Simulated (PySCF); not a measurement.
# 3-fluoroanisole: runs on many settings

Aim: see how 3-fluoroanisole (`COc1cccc(F)c1`) answers to the choice of functional, basis, grid and SCF options.

The runs use PySCF 2.14.0, with density-fitted response routines of our own; the level of theory stands in each step. All values are computed, except where a source is named. Atoms count from 0, in the outputs and in this text.

## (1) The starting structure

16 atoms, charge 0, multiplicity 1; geometry from: GFN2-xTB.

Bonds of the start (Å): C0–O1 1.41, O1–C2 1.36, C2–C3 1.40, C3–C4 1.38, C4–C5 1.39, C5–C6 1.38, C6–F7 1.35, C6–C8 1.38, C8–C2 1.39, C0–H9 1.09, C0–H10 1.09, C0–H11 1.09, C3–H12 1.08, C4–H13 1.08, C5–H14 1.08, C8–H15 1.08.

## (2) NMR shieldings: PBE0/pcSseg-1

Job settings and geometry (Å):

```
{"job": {"kind": "nmr", "xc": "PBE0", "basis": "pcSseg-1"}, "charge": 0, "multiplicity": 1}
C      2.634006     0.430621     0.614212
O      1.739539    -0.648833     0.477332
C      0.421151    -0.381949     0.301532
C     -0.419006    -1.491745     0.174484
C     -1.775153    -1.327452    -0.010590
C     -2.333724    -0.059497    -0.074509
C     -1.489563     1.023507     0.054805
F     -2.005085     2.271288    -0.001243
C     -0.124474     0.895667     0.242385
H      2.639682     1.062816    -0.279299
H      2.394244     1.040653     1.490760
H      3.617695    -0.017473     0.744755
H      0.022965    -2.473696     0.226775
H     -2.409390    -2.194999    -0.107079
H     -3.390876     0.090901    -0.218679
H      0.470389     1.789136     0.336872
```

With the program's defaults for keys left out, this is: GIAO PBE0/pcSseg-1 NMR shielding, non-relativistic, gas phase.

The run is started by

```
$ OMP_NUM_THREADS=1 python probes_run.py task.json out
```

One launch serves the whole session: the jobs run in the order shown.

The log of the run:

```text
coarse grid: 14120 points
cycle   1  E = -445.3145352761  dE =  1.625e+00  |g| = 6.465e-01  |ddm| = 3.873e+00
cycle   2  E = -445.2566761716  dE =  5.786e-02  |g| = 8.730e-01  |ddm| = 1.298e+00
cycle   3  E = -445.3898817321  dE = -1.332e-01  |g| = 1.288e-01  |ddm| = 8.065e-01
cycle   4  E = -445.3933702269  dE = -3.488e-03  |g| = 4.320e-02  |ddm| = 1.460e-01
cycle   5  E = -445.3937828953  dE = -4.127e-04  |g| = 1.310e-02  |ddm| = 4.774e-02
cycle   6  E = -445.3938217281  dE = -3.883e-05  |g| = 4.407e-03  |ddm| = 1.674e-02
cycle   7  E = -445.3938263999  dE = -4.672e-06  |g| = 1.393e-03  |ddm| = 5.139e-03
final grid: 138872 points
cycle   8  E = -445.4636359439  dE = -4.276e-05  |g| = 1.216e-02  |ddm| = 5.483e-02
cycle   9  E = -445.4636015900  dE =  3.435e-05  |g| = 1.862e-02  |ddm| = 2.222e-02
cycle  10  E = -445.4636646890  dE = -6.310e-05  |g| = 1.680e-03  |ddm| = 1.444e-02
cycle  11  E = -445.4636653048  dE = -6.157e-07  |g| = 2.963e-04  |ddm| = 1.832e-03
cycle  12  E = -445.4636653181  dE = -1.329e-08  |g| = 1.888e-04  |ddm| = 5.057e-04
cycle  13  E = -445.4636653272  dE = -9.102e-09  |g| = 3.607e-05  |ddm| = 2.144e-04
cycle  14  E = -445.4636653275  dE = -2.989e-10  |g| = 1.244e-05  |ddm| = 4.254e-05
converged SCF energy = -445.4636653275

GIAO shielding tensors (ppm)
atom      isotropic    diamagn.    paramagn.     s11        s22        s33       span
  0 C      130.950     245.301    -114.351    103.049    110.926    178.875     75.826
  1 O      227.618     396.811    -169.194    119.998    272.218    290.636    170.638
  2 C       18.701     255.706    -237.005    -60.304      5.288    111.120    171.425
  3 C       68.108     252.972    -184.864    -18.150     56.536    165.938    184.088
  4 C       51.167     255.282    -204.116    -57.663     34.036    177.128    234.791
  5 C       75.005     257.117    -182.112     -6.505     62.209    169.311    175.815
  6 C       12.940     251.524    -238.583    -74.257     31.554     81.523    155.780
  7 F      285.106     477.986    -192.880    205.524    301.820    347.974    142.450
  8 C       85.591     260.069    -174.478     17.200     67.916    171.659    154.459
  9 H       27.989      29.712      -1.723     24.521     25.761     33.686      9.165
 10 H       27.993      29.078      -1.085     24.527     25.766     33.686      9.159
 11 H       27.416      27.536      -0.120     22.922     26.040     33.286     10.365
 12 H       24.718      31.765      -7.048     20.811     25.079     28.264      7.453
 13 H       24.197      30.048      -5.852     20.892     25.067     26.631      5.739
 14 H       24.826      29.536      -4.709     21.318     25.766     27.395      6.076
 15 H       25.202      33.050      -7.848     20.774     24.829     30.003      9.229
```

Run time: 41 s. Hardware: 1 thread of Arm Neoverse N1, shared host; peak memory 0.84 GiB.

Shifts follow as δ = σ(reference) − σ, with reference shieldings (ppm) from runs at the same level and on the same kind of geometry: 1H TMS 31.72, 13C TMS 186.9, 19F CFCl3 170.9, 17O H2O 336.1. The references are single molecules in the gas phase, so shifts against H2O, NH3, PH3, H3PO4 or CFCl3 are not on the usual liquid scales and can be off by tens of ppm. Atoms listed in one row are averaged.

```tsv
atoms	environment	σ (ppm)	δ (ppm)	δ scaled to CDCl3
C6	aromatic carbon bearing fluorine	12.9	174.0	167.9
C2	aromatic carbon bearing oxygen	18.7	168.2	162.3
C4	aromatic CH	51.2	135.8	130.6
C3	aromatic CH	68.1	118.8	114.1
C5	aromatic CH	75.0	111.9	107.3
C8	aromatic CH	85.6	101.3	97.0
C0	methyl carbon bonded to O	130.9	56.0	52.7
H13	hydrogen on an aromatic CH	24.20	7.52	7.20
H12	hydrogen on an aromatic CH	24.72	7.00	6.70
H14	hydrogen on an aromatic CH	24.83	6.89	6.60
H15	hydrogen on an aromatic CH	25.20	6.51	6.25
H9, H10, H11	hydrogen on a methyl carbon bonded to O	27.80	3.92	3.80
O1	ether oxygen	227.6	108.5	–
F7	aryl fluorine	285.1	-114.2	–
```

The scaled column applies a straight-line fit of computed shieldings to shifts measured in CDCl3; 19F shifts take a fit of their own (root-mean-square error 0.16 ppm for H, 1.9 ppm for C).

Charges from the same density, by scheme (e):

```tsv
atoms	Mulliken	IAO	Hirshfeld	ESP fit
C0	-0.04	-0.21	-0.03	-0.12
O1	-0.49	-0.32	-0.10	-0.34
C2	0.23	0.21	0.08	0.58
C3	-0.10	-0.20	-0.08	-0.53
C4	-0.06	-0.13	-0.04	0.07
C5	-0.15	-0.22	-0.08	-0.48
C6	0.32	0.31	0.09	0.46
F7	-0.29	-0.27	-0.09	-0.21
C8	-0.21	-0.27	-0.10	-0.52
```

Mayer bond orders: C0–O1 0.91, O1–C2 1.01, C2–C3 1.38, C3–C4 1.48, C4–C5 1.38, C5–C6 1.46, C6–F7 0.88, C6–C8 1.42, C8–C2 1.33.

Ring of atoms C2, C3, C4, C5, C6, C8: NICS(0) -10.9, NICS(1) -11.1, NICS(1)zz -26.3 ppm (means of both faces).

## (3) TDDFT and polarisability: PBE0/def2-SVPD

Settings changed since step 2:

```diff
@@ -1,2 +1,2 @@
-{"job": {"kind": "nmr", "xc": "PBE0", "basis": "pcSseg-1"}, "charge": 0, "multiplicity": 1}
+{"job": {"kind": "uv", "xc": "PBE0", "basis": "def2-SVPD", "nstates": 6, "ntriplets": 2}, "charge": 0, "multiplicity": 1}
 C      2.634006     0.430621     0.614212
```

Level: TDDFT PBE0/def2-SVPD, vertical, gas phase, core orbitals frozen in the response.

The log of the run:

```text
coarse grid: 14120 points
cycle   1  E = -445.0678700019  dE =  1.543e+00  |g| = 6.077e-01  |ddm| = 1.179e+01
cycle   2  E = -445.0120559924  dE =  5.581e-02  |g| = 8.233e-01  |ddm| = 3.070e+00
cycle   3  E = -445.1385594614  dE = -1.265e-01  |g| = 1.249e-01  |ddm| = 1.423e+00
cycle   4  E = -445.1419112378  dE = -3.352e-03  |g| = 4.248e-02  |ddm| = 5.757e-01
cycle   5  E = -445.1423273300  dE = -4.161e-04  |g| = 1.247e-02  |ddm| = 1.605e-01
cycle   6  E = -445.1423625947  dE = -3.526e-05  |g| = 4.628e-03  |ddm| = 6.961e-02
cycle   7  E = -445.1423680498  dE = -5.455e-06  |g| = 1.231e-03  |ddm| = 1.538e-02
final grid: 138872 points
cycle   8  E = -445.2113994214  dE = -4.836e-05  |g| = 1.126e-02  |ddm| = 3.043e-01
cycle   9  E = -445.2113677275  dE =  3.169e-05  |g| = 1.733e-02  |ddm| = 7.702e-02
cycle  10  E = -445.2114255503  dE = -5.782e-05  |g| = 1.603e-03  |ddm| = 4.434e-02
cycle  11  E = -445.2114261428  dE = -5.925e-07  |g| = 3.124e-04  |ddm| = 4.254e-03
cycle  12  E = -445.2114261598  dE = -1.702e-08  |g| = 1.856e-04  |ddm| = 1.772e-03
cycle  13  E = -445.2114261687  dE = -8.888e-09  |g| = 3.831e-05  |ddm| = 6.311e-04
cycle  14  E = -445.2114261690  dE = -3.598e-10  |g| = 1.072e-05  |ddm| = 1.935e-04
converged SCF energy = -445.2114261690

Static polarisability (au): isotropic 85.307, principal 53.483 90.821 111.619

Singlet excitations
state   eV       nm        f      main configurations
  1   5.2418    236.5   0.02768   H->L 0.78, H-1->L+1 0.22
  2   5.9683    207.7   0.09243   H->L+1 0.77, H-1->L 0.21
  3   6.4209    193.1   0.00807   H->L+2 0.94
  4   6.8181    181.8   0.36975   H-1->L 0.58, H->L+1 0.15, H-1->L+1 0.14
  5   6.8421    181.2   0.00304   H->L+3 0.82, H->L+4 0.15
  6   6.9527    178.3   0.00132   H->L+4 0.79, H->L+3 0.13

Triplet excitations (Tamm-Dancoff, eV): 4.0805 4.3612
```

Run time: 71 s. Hardware: 1 thread of Arm Neoverse N1, shared host; peak memory 0.98 GiB.

Frontier orbitals and where they lie:

```tsv
orbital	eV	atoms
HOMO−3	-9.83	O1 42 %, C0 14 %, C2 10 %
HOMO−2	-9.38	O1 27 %, C5 15 %, C4 13 %
HOMO−1	-7.46	C8 28 %, C4 19 %, C6 14 %
HOMO	-6.68	C5 20 %, O1 19 %, C3 17 %
LUMO	-0.31	C4 24 %, C8 18 %, C3 15 %
LUMO+1	-0.02	C2 21 %, C5 19 %, C6 16 %
LUMO+2	0.71	C0 30 %, H10 12 %, H9 12 %
```

With each of the 6 states as a Gaussian band of 0.4 eV half-width at 1/e, the curve within the window shown has maxima at 182 nm (ε 15,000) L/(mol cm). Beyond the last state computed it falls off for lack of states. The curve at chosen wavelengths:

(nm, ε (L/mol/cm)): (171, 4676), (175, 9686), (179, 14122), (183, 15188), (186, 13529), (190, 9742), (194, 6412), (198, 4659), (202, 4171), (206, 4107), (209, 3959), (213, 3477), (217, 2804), (221, 2173), (225, 1730), (229, 1483), (232, 1379), (236, 1275), (240, 1150), (244, 984), (248, 789), (252, 593), (255, 459), (259, 310), (263, 198), (267, 121)

Ground-state properties from the same run:

```tsv
property	computed
dipole moment (D)	1.47
polarisability (Å³)	12.64
HOMO–LUMO gap (eV)	6.37
−ε(HOMO) (eV)	6.68
```

## (4) J couplings: PBE/6-31G

Settings changed since step 3:

```diff
@@ -1,2 +1,2 @@
-{"job": {"kind": "uv", "xc": "PBE0", "basis": "def2-SVPD", "nstates": 6, "ntriplets": 2}, "charge": 0, "multiplicity": 1}
+{"job": {"kind": "j", "xc": "PBE", "basis": "6-31G", "scf": {"conv": 1e-08}}, "charge": 0, "multiplicity": 1}
 C      2.634006     0.430621     0.614212
```

Level: PBE/6-31G indirect spin-spin coupling, non-relativistic, gas phase.

The log of the run:

```text
final grid: 138872 points
cycle   1  E = -445.2493258614  dE =  1.440e+00  |g| = 7.534e-01  |ddm| = 4.284e+00
cycle   2  E = -444.9862066510  dE =  2.631e-01  |g| = 1.367e+00  |ddm| = 2.690e+00
cycle   3  E = -445.3545407919  dE = -3.683e-01  |g| = 2.755e-01  |ddm| = 1.846e+00
cycle   4  E = -445.3737791002  dE = -1.924e-02  |g| = 6.820e-02  |ddm| = 3.981e-01
cycle   5  E = -445.3747057120  dE = -9.266e-04  |g| = 3.375e-02  |ddm| = 1.115e-01
cycle   6  E = -445.3750167691  dE = -3.111e-04  |g| = 1.008e-02  |ddm| = 5.406e-02
cycle   7  E = -445.3750469370  dE = -3.017e-05  |g| = 2.557e-03  |ddm| = 1.467e-02
cycle   8  E = -445.3750487473  dE = -1.810e-06  |g| = 6.456e-04  |ddm| = 3.481e-03
cycle   9  E = -445.3750488526  dE = -1.053e-07  |g| = 1.324e-04  |ddm| = 8.818e-04
cycle  10  E = -445.3750488572  dE = -4.613e-09  |g| = 7.596e-05  |ddm| = 2.731e-04
converged SCF energy = -445.3750488572

Indirect spin-spin couplings (Hz)
  i      j    bonds     total        FC       PSO       DSO        SD
  0 C    9 H    1    147.403   146.128     0.397     0.878         -
  0 C   10 H    1    147.368   146.093     0.397     0.878         -
  0 C   11 H    1    152.033   150.826     0.384     0.823         -
  0 C   12 H    4     -0.382    -0.151     0.093    -0.324         -
  0 C   15 H    4      0.659     0.410    -0.126     0.374         -
  1 O    7 F    4      0.422     1.162    -0.731     0.122    -0.131
  1 O    9 H    2     -1.829    -1.328    -0.588     0.087         -
  1 O   10 H    2     -1.834    -1.333    -0.587     0.087         -
  1 O   11 H    2    -13.960   -13.422    -0.578     0.040         -
  1 O   12 H    3     -2.143    -2.219     0.178    -0.103         -
  1 O   13 H    4     -1.299    -1.369    -0.087     0.157         -
  1 O   15 H    3     -1.172    -1.454     0.280     0.002         -
  2 C    7 F    3      2.710     3.075     0.656    -0.229    -0.792
  2 C    9 H    3      1.362     1.537    -0.210     0.035         -
  2 C   10 H    3      1.394     1.567    -0.211     0.038         -
  2 C   11 H    3     10.441    10.943     0.023    -0.525         -
  2 C   12 H    2     -5.383    -4.411    -0.875    -0.097         -
  2 C   13 H    3      9.362     9.679     0.077    -0.394         -
  2 C   14 H    4     -1.584    -1.394     0.155    -0.345         -
  2 C   15 H    2     -5.368    -4.361    -0.900    -0.107         -
  3 C    7 F    4      4.609     1.488    -0.718    -0.271     4.111
  3 C    9 H    4     -0.348    -0.158     0.068    -0.258         -
  3 C   10 H    4     -0.349    -0.160     0.068    -0.257         -
  3 C   11 H    4     -0.640    -0.415     0.080    -0.305         -
  3 C   12 H    1    156.060   154.397     0.544     1.119         -
  3 C   13 H    2     -1.719    -0.495    -0.944    -0.280         -
  3 C   14 H    3      6.058     6.482     0.044    -0.468         -
  3 C   15 H    3      3.651     3.978     0.129    -0.456         -
  4 C    7 F    3      4.513     4.701     0.715    -0.312    -0.592
  4 C    9 H    5     -0.322    -0.169     0.053    -0.206         -
  4 C   10 H    5     -0.322    -0.169     0.053    -0.206         -
  4 C   12 H    2     -2.864    -1.624    -0.940    -0.300         -
  4 C   13 H    1    154.851   153.478     0.359     1.014         -
  4 C   14 H    2     -3.135    -1.974    -0.852    -0.308         -
  4 C   15 H    4     -0.432    -0.168     0.144    -0.409         -
  5 C    7 F    2     11.254    23.334   -14.865    -0.059     2.845
  5 C    9 H    6      0.312     0.431     0.049    -0.167         -
  5 C   10 H    6      0.312     0.430     0.049    -0.167         -
  5 C   12 H    3      6.573     6.991     0.047    -0.465         -
  5 C   13 H    2     -1.719    -0.616    -0.829    -0.273         -
  5 C   14 H    1    159.208   157.464     0.635     1.109         -
  5 C   15 H    3      2.512     2.853     0.127    -0.468         -
  6 C    7 F    1   -275.374  -276.200    -6.082     1.195     5.712
  6 C    9 H    5     -0.283    -0.293     0.059    -0.049         -
  6 C   10 H    5     -0.282    -0.292     0.059    -0.049         -
  6 C   11 H    5     -0.240    -0.092     0.107    -0.255         -
  6 C   12 H    4     -1.647    -1.495     0.192    -0.344         -
  6 C   13 H    3      9.987    10.279     0.113    -0.405         -
  6 C   14 H    2     -6.249    -5.185    -0.913    -0.151         -
  6 C   15 H    2     -7.793    -6.778    -0.948    -0.067         -
  7 F    8 C    2     14.041    25.589   -14.153    -0.009     2.613
  7 F   12 H    5     -1.035     0.091     0.414    -1.353    -0.189
  7 F   13 H    4      5.349     6.065     0.664    -1.316    -0.063
  7 F   14 H    3      2.441     6.411    -3.109     0.056    -0.916
  7 F   15 H    3      5.039     8.958    -3.273     0.320    -0.967
  8 C    9 H    4      0.719     0.590    -0.153     0.282         -
  8 C   10 H    4      0.726     0.597    -0.154     0.283         -
  8 C   11 H    4     -0.160     0.114     0.041    -0.315         -
  8 C   12 H    3      3.610     3.925     0.142    -0.458         -
  8 C   13 H    4     -1.878    -1.565     0.089    -0.401         -
  8 C   14 H    3      3.257     3.596     0.133    -0.473         -
  8 C   15 H    1    154.662   152.645     0.736     1.281         -
  9 H   10 H    2    -12.732   -11.501     0.947    -2.178         -
  9 H   11 H    2    -15.855   -14.439     0.940    -2.356         -
  9 H   12 H    5     -0.857    -0.098     0.380    -1.139         -
  9 H   13 H    6     -0.649    -0.033     0.354    -0.971         -
  9 H   14 H    7     -0.704    -0.162     0.315    -0.857         -
  9 H   15 H    5      0.823    -0.508    -0.865     2.197         -
 10 H   11 H    2    -15.853   -14.436     0.939    -2.357         -
 10 H   12 H    5     -0.855    -0.098     0.378    -1.135         -
 10 H   13 H    6     -0.649    -0.032     0.354    -0.970         -
 10 H   14 H    7     -0.704    -0.162     0.315    -0.857         -
 10 H   15 H    5      0.828    -0.513    -0.871     2.211         -
 11 H   12 H    5     -0.464     0.073     0.220    -0.757         -
 11 H   13 H    6     -0.537     0.072     0.343    -0.953         -
 11 H   14 H    7     -0.600     0.047     0.370    -1.017         -
 11 H   15 H    5     -0.841    -0.145     0.390    -1.086         -
 12 H   13 H    3      8.745     9.091    -0.070    -0.277         -
 12 H   14 H    4     -0.456     0.685     0.629    -1.770         -
 12 H   15 H    4      1.121     2.330     0.692    -1.900         -
 13 H   14 H    3      8.482     8.823    -0.009    -0.332         -
 13 H   15 H    5     -0.925     0.224     0.649    -1.799         -
 14 H   15 H    4      0.849     2.084     0.645    -1.880         -
```

It took 23 s on 1 thread of Arm Neoverse N1, shared host.

This basis has no tight s functions, so the Fermi-contact terms are rough.

Beyond four bonds or across contacts, the largest of 1 Hz or more: F7–H12 -1.0 Hz.

A choice of the couplings up to four bonds, sorted by the number of bonds, with means over like pairs; isotopes 13C, 19F, 1H, 17O:

```tsv
pair	bonds	J (Hz)	Fermi contact (Hz)	dihedral (°)
C6–F7	1	-275.4	-276.2	–
C5–H14	1	159.2	157.5	–
C3–H12	1	156.1	154.4	–
C4–H13	1	154.9	153.5	–
C8–H15	1	154.7	152.6	–
C0–H9	1	148.9	147.7	–
H9–H10	2	-14.8	-13.5	–
F7–C8	2	14.0	25.6	–
C5–F7	2	11.3	23.3	–
C6–H15	2	-7.8	-6.8	–
C6–H14	2	-6.2	-5.2	–
O1–H9	2	-5.9	-5.4	–
C2–H12	2	-5.4	-4.4	–
C2–H15	2	-5.4	-4.4	–
C4–H14	2	-3.1	-2.0	–
C6–H13	3	10.0	10.3	180
C2–H13	3	9.4	9.7	180
H12–H13	3	8.7	9.1	0
H13–H14	3	8.5	8.8	0
C5–H12	3	6.6	7.0	180
C3–H14	3	6.1	6.5	180
F7–H15	3	5.0	9.0	0
C4–F7	3	4.5	4.7	-180
C2–H9	3	4.4	4.7	–
F7–H13	4	5.3	6.1	–
C3–F7	4	4.6	1.5	–
C8–H13	4	-1.9	-1.6	–
C6–H12	4	-1.6	-1.5	–
C2–H14	4	-1.6	-1.4	–
O1–H13	4	-1.3	-1.4	–
H12–H15	4	1.1	2.3	–
```

Means hide unlike values in this fixed geometry: O1–H9 from -14.0 to -1.8 Hz; C2–H9 from 1.4 to 10.4 Hz. They hold only if the pairs exchange fast.

The spin-dipole term was solved for some atoms only; pairs without it lack that part.

The response was solved for the nuclei of F, H alone, so couplings that need other nuclei can be missing.

Quadrupole couplings from the field gradients of the same density:

```tsv
atom	isotope	eQq/h (MHz)	η
O1	17O	-10.7	0.67
```

Shifts (PBE0/pcSseg-1, scaled to CDCl3) and these couplings together give the proton spectrum at 400 MHz below.

1H NMR δ 7.20 (td, J = 8.6, 5.3 Hz, 1H), 6.70 (ddd, J = 8.7, 1.1, 1.0 Hz, 1H), 6.60 (dd, J = 8.5, 2.4 Hz, 1H), 6.25 (dd, J = 5.0, 1.1 Hz, 1H), 3.80 (s, 3H).

## (5) Nuclear shieldings: CAM-B3LYP/ANO-RCC-VDZP

Settings changed since step 4:

```diff
@@ -1,2 +1,2 @@
-{"job": {"kind": "j", "xc": "PBE", "basis": "6-31G", "scf": {"conv": 1e-08}}, "charge": 0, "multiplicity": 1}
+{"job": {"kind": "nmr", "xc": "CAM-B3LYP", "basis": "ANO-RCC-VDZP", "pop": true}, "charge": 0, "multiplicity": 1}
 C      2.634006     0.430621     0.614212
```

With the program's defaults for keys left out, this is: GIAO CAM-B3LYP/ANO-RCC-VDZP NMR shielding, non-relativistic, gas phase.

The log of the run:

```text
coarse grid: 14120 points
cycle   1  E = -445.8500466599  dE =  1.903e+00  |g| = 6.758e-01  |ddm| = 5.829e+00
cycle   2  E = -445.8240757222  dE =  2.597e-02  |g| = 8.156e-01  |ddm| = 1.114e+00
cycle   3  E = -445.9417440546  dE = -1.177e-01  |g| = 9.337e-02  |ddm| = 6.200e-01
cycle   4  E = -445.9433433954  dE = -1.599e-03  |g| = 3.753e-02  |ddm| = 1.084e-01
cycle   5  E = -445.9436665855  dE = -3.232e-04  |g| = 9.198e-03  |ddm| = 4.078e-02
cycle   6  E = -445.9436840110  dE = -1.743e-05  |g| = 3.338e-03  |ddm| = 1.107e-02
cycle   7  E = -445.9436867413  dE = -2.730e-06  |g| = 6.436e-04  |ddm| = 3.657e-03
final grid: 138872 points
cycle   8  E = -445.9444090263  dE = -3.327e-05  |g| = 4.440e-03  |ddm| = 3.503e-02
cycle   9  E = -445.9444085892  dE =  4.371e-07  |g| = 5.072e-03  |ddm| = 6.907e-03
cycle  10  E = -445.9444136330  dE = -5.044e-06  |g| = 6.659e-04  |ddm| = 3.697e-03
cycle  11  E = -445.9444137162  dE = -8.316e-08  |g| = 1.639e-04  |ddm| = 6.685e-04
cycle  12  E = -445.9444137220  dE = -5.834e-09  |g| = 5.958e-05  |ddm| = 2.042e-04
cycle  13  E = -445.9444137228  dE = -7.642e-10  |g| = 2.059e-05  |ddm| = 7.037e-05
converged SCF energy = -445.9444137228

GIAO shielding tensors (ppm)
atom      isotropic    diamagn.    paramagn.     s11        s22        s33       span
  0 C      135.428     238.405    -102.978    109.629    115.294    181.360     71.731
  1 O      250.964     391.518    -140.554    161.807    295.329    295.756    133.948
  2 C       23.105     254.635    -231.530    -59.862     12.053    117.124    176.986
  3 C       73.672     253.974    -180.302    -11.992     62.718    170.290    182.282
  4 C       56.373     250.517    -194.144    -52.892     39.627    182.383    235.276
  5 C       80.923     252.993    -172.070      0.809     67.486    174.474    173.665
  6 C       18.578     253.638    -235.060    -70.057     37.857     87.933    157.990
  7 F      321.516     467.732    -146.216    258.571    338.187    367.790    109.219
  8 C       90.777     258.724    -167.946     24.857     71.218    176.256    151.398
  9 H       28.071      30.689      -2.618     24.662     25.976     33.575      8.912
 10 H       28.074      29.917      -1.843     24.665     25.980     33.576      8.910
 11 H       27.530      28.121      -0.590     23.165     26.424     33.002      9.837
 12 H       24.720      32.877      -8.157     21.403     24.445     28.311      6.908
 13 H       24.199      29.974      -5.775     21.293     24.426     26.877      5.584
 14 H       24.788      29.981      -5.193     21.753     25.191     27.420      5.667
 15 H       25.014      35.684     -10.670     21.182     24.136     29.724      8.543
```

It took 1.8 min on 1 thread of Arm Neoverse N1, shared host; peak memory 0.85 GiB.

Key values: δ C6 170.2, C2 165.7, C4 132.4, C3 115.1, H13 7.62, H12 7.10 ppm.

(Continued in part 2 of 2.)
